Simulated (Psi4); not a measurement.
**revPBE/cc-pVDZ run of GeSiH6 (SMILES [SiH3][GeH3])**

Aim: the energy change on altering one bond length of GeSiH6 at revPBE/cc-pVDZ, from 2 runs. 

The results are computed with Psi4 1.11.

5 further runs of the same task are left out: 4 that didn't finish, 1 set aside as unsound or not needed. Runs told in other sessions of the task aren't counted.

## (1) Starting point

GeSiH6 has 8 atoms, charge 0, and is taken as a singlet. As SMILES, `[SiH3][GeH3]`. Geometry: relaxed at PBE0-D4/def2-TZVP.

Bond lengths: Si1–Ge2 2.378 Å, Si1–H3 1.487 Å, Si1–H4 1.487 Å, Si1–H5 1.487 Å, Ge2–H6 1.538 Å, Ge2–H7 1.538 Å, Ge2–H8 1.538 Å. Some angles: Si1–Ge2–H6 110.6°, Si1–Ge2–H7 110.6°, Si1–Ge2–H8 110.6°, Ge2–Si1–H3 110.1°, Ge2–Si1–H4 110.1°, Ge2–Si1–H5 110.1°, H6–Ge2–H7 108.3°, H6–Ge2–H8 108.3°, H7–Ge2–H8 108.3°, H3–Si1–H4 108.8°.

## (2) Energy and forces at revPBE/cc-pVDZ

Input file geh6si.dat:

```
memory 2.2 GB

molecule m {
  0 1
  Si    -0.516700     0.386500    -1.010200
  Ge     0.529700    -0.393800     0.977400
  H     -1.894900     0.857200    -0.710900
  H     -0.590800    -0.708400    -2.013300
  H      0.260800     1.514500    -1.587400
  H      0.619100     0.733600     2.019400
  H      1.954300    -0.890500     0.679100
  H     -0.269300    -1.556200     1.590100
  symmetry c1
  no_reorient
  no_com
}

set basis cc-pVDZ
set puream true
set e_convergence 1e-09
set d_convergence 1e-08
set scf_type pk
set dft_radial_points 99
set dft_spherical_points 590

gradient('revpbe')
```

On the command line:

```sh
$ psi4 -n 1 geh6si.dat geh6si.out
```

geh6si.out:

```text
[...]
  Running in c1 symmetry.
[...]
  Nuclear repulsion =  172.848354194366692
[...]
  Multiplicity = 1
[...]
  Nalpha       = 26
  Nbeta        = 26
[...]
    Number of basis functions: 75
[...]
   @RKS iter   1: -2368.96689295838542   -2.57132e+00   1.61397e-02 ADIIS/DIIS
[...]
   @RKS iter  11: -2369.82685067529655   -9.09495e-13   9.07374e-10 DIIS
[...]
    Orbital Energies [Eh]
    ---------------------
    Doubly Occupied:
       1A   -397.121499     2A    -65.438786     3A    -49.208748
       4A    -43.814834     5A    -43.814641     6A    -43.814641
       7A     -5.990967     8A     -5.064076     9A     -4.203027
      10A     -4.202756    11A     -4.202756    12A     -3.469844
      13A     -3.469308    14A     -3.469308    15A     -1.102762
      16A     -1.102761    17A     -1.101715    18A     -1.100364
      19A     -1.100363    20A     -0.522655    21A     -0.461528
      22A     -0.320995    23A     -0.320976    24A     -0.295549
      25A     -0.295528    26A     -0.261269
[...]
  @RKS Final Energy: -2369.82685067529655
   => Energetics <=
    Nuclear Repulsion Energy =            172.8483541943666921
    One-Electron Energy =               -3643.0785247951689598
    Two-Electron Energy =                1202.2726375401059613
    DFT Exchange-Correlation Energy =    -101.8693176145996802
    Empirical Dispersion Energy =           0.0000000000000000
    VV10 Nonlocal Energy =                  0.0000000000000000
    Total Energy =                      -2369.8268506752965550
[...]
 Multipole Moments:
 ------------------------------------------------------------------------------------
     Multipole            Electronic (a.u.)      Nuclear  (a.u.)        Total (a.u.)
 ------------------------------------------------------------------------------------
 L = 1.  Multiply by 2.5417464519 to convert [e a0] to [Debye]
 Dipole X            :        -18.5237187           18.5113792           -0.0123395
 Dipole Y            :         13.6912989          -13.6823730            0.0089259
 Dipole Z            :        -32.3584316           32.3351037           -0.0233278
 Magnitude           :                                                    0.0278590
[...]
  -Total Gradient:
     Atom            X                  Y                   Z
    ------   -----------------  -----------------  -----------------
       1       -0.001034572358     0.000851779447    -0.002103920881
       2        0.000041877808    -0.000030051719     0.000163053812
       3        0.007668177011    -0.002661549782    -0.001457921540
       4        0.000498362092     0.005952875677     0.005688007699
       5       -0.004212131559    -0.006309849546     0.003383655073
       6       -0.000425659642    -0.004239379197    -0.004151088522
       7       -0.005493829821     0.001950456018     0.000957221555
       8        0.002956345142     0.004487128466    -0.002481672153
[...]
```

Run time: 38 s. Hardware: 1 thread of Intel Xeon 6975P-C (Granite Rapids), shared host; peak memory 1.4 GiB.

## (3) The distorted shape: the energy at revPBE/cc-pVDZ

Input file run.py:

```python
import psi4

psi4.set_memory(2200000000)
psi4.set_num_threads(1)
psi4.core.set_output_file('psi4.out', False)

geom = psi4.geometry("""
Si    -1.71101661    -0.33537536    -1.36365283
Ge     0.26639280    -1.80992866     2.39236682
H     -4.31543716     0.55411872    -0.79805780
H     -1.85104532    -2.40443650    -3.25923710
H      0.49284057     2.86199022    -2.99975125
H      0.43533432     0.32054857     4.36146144
H      2.95849664    -2.74855563     1.82866151
H     -1.24349837    -4.00654631     3.55020201
units au
symmetry c1
""")

options = {'basis': 'cc-pVDZ', 'reference': 'rks', 'puream': True, 'e_convergence': 1e-09, 'd_convergence': 1e-08, 'scf_type': 'pk', 'dft_radial_points': 99, 'dft_spherical_points': 590}
psi4.set_options(options)

energy_value, wavefunction = psi4.energy("REVPBE", return_wfn=True)
psi4.oeprop(wavefunction, "LOWDIN_CHARGES", "DIPOLE", "QUADRUPOLE", title="REVPBE")
print('E =', round(energy_value, 9))
```

On the command line:

```sh
$ python run.py
```

psi4.out:

```text
[...]
  Running in c1 symmetry.
[...]
  Nuclear repulsion =  170.256902232746967
[...]
  Multiplicity = 1
[...]
  Nalpha       = 26
  Nbeta        = 26
[...]
    Number of basis functions: 75
[...]
   @RKS iter   1: -2368.88158452758034   -2.59848e+00   1.62373e-02 ADIIS/DIIS
[...]
   @RKS iter  12: -2369.76342199033570   -9.09495e-13   2.29021e-09 DIIS
[...]
    Orbital Energies [Eh]
    ---------------------
    Doubly Occupied:
       1A   -397.129691     2A    -65.473839     3A    -49.216881
       4A    -43.823058     5A    -43.822750     6A    -43.822723
       7A     -5.999154     8A     -5.092761     9A     -4.211533
      10A     -4.210835    11A     -4.210737    12A     -3.500430
      13A     -3.497795    14A     -3.497467    15A     -1.110908
      16A     -1.110804    17A     -1.110135    18A     -1.108506
      19A     -1.108476    20A     -0.526722    21A     -0.458613
      22A     -0.330421    23A     -0.314109    24A     -0.302729
      25A     -0.276663    26A     -0.247720
[...]
  @RKS Final Energy: -2369.76342199033570
   => Energetics <=
    Nuclear Repulsion Energy =            170.2569022327469668
    One-Electron Energy =               -3637.3589809849895573
    Two-Electron Energy =                1199.0944548269737879
    DFT Exchange-Correlation Energy =    -101.7557980650672391
    Empirical Dispersion Energy =           0.0000000000000000
    VV10 Nonlocal Energy =                  0.0000000000000000
    Total Energy =                      -2369.7634219903357007
[...]
 Multipole Moments:
 ------------------------------------------------------------------------------------
     Multipole            Electronic (a.u.)      Nuclear  (a.u.)        Total (a.u.)
 ------------------------------------------------------------------------------------
 L = 1.  Multiply by 2.5417464519 to convert [e a0] to [Debye]
 Dipole X            :          3.4830984           -3.6688503           -0.1857519
 Dipole Y            :         -3.9046703            3.5680530           -0.3366173
 Dipole Z            :          8.1868528           -7.9682746            0.2185782
 Magnitude           :                                                    0.4422572
 L = 2.  Multiply by 1.3450342976 to convert [e a0^2] to [Debye ang]
 Quadrupole XX       :        -95.5636412           69.3886100          -26.1750312
 Quadrupole XY       :         31.7812165          -31.9846223           -0.2034058
[...]
```

Standard output:

```text
E = -2369.76342199
```

It took 17 s on 1 thread of Intel Xeon 6975P-C (Granite Rapids), shared host; peak memory 1.4 GiB.

## (4) Summary of results

At revPBE/cc-pVDZ:

```
                                                          quantity           value
                                         first shape: total energy  -2369.82685 Eh
                                        first shape: dipole moment          0.07 D
                                          first shape: HOMO energy        -7.11 eV
                                          first shape: LUMO energy        -0.08 eV
                                        first shape: HOMO–LUMO gap         7.03 eV
                             first shape: largest force on an atom      0.427 eV/Å
                                     distorted shape: total energy  -2369.76342 Eh
                                    distorted shape: dipole moment          1.12 D
                                      distorted shape: HOMO energy        -6.74 eV
                                      distorted shape: LUMO energy        -2.40 eV
                                    distorted shape: HOMO–LUMO gap         4.34 eV
energy change with the Si1–H5 bond stretched from 1.487 to 2.230 Å        1.726 eV
```

**Reading.** With the Si1–H5 bond stretched from 1.487 to 2.230 Å the energy rises by 1.73 eV (167 kJ/mol). The first shape isn't relaxed at this level, so the change isn't measured from a minimum. The largest force (first shape) is 0.43 eV/Å: the shape isn't a stationary point for this species at this level.
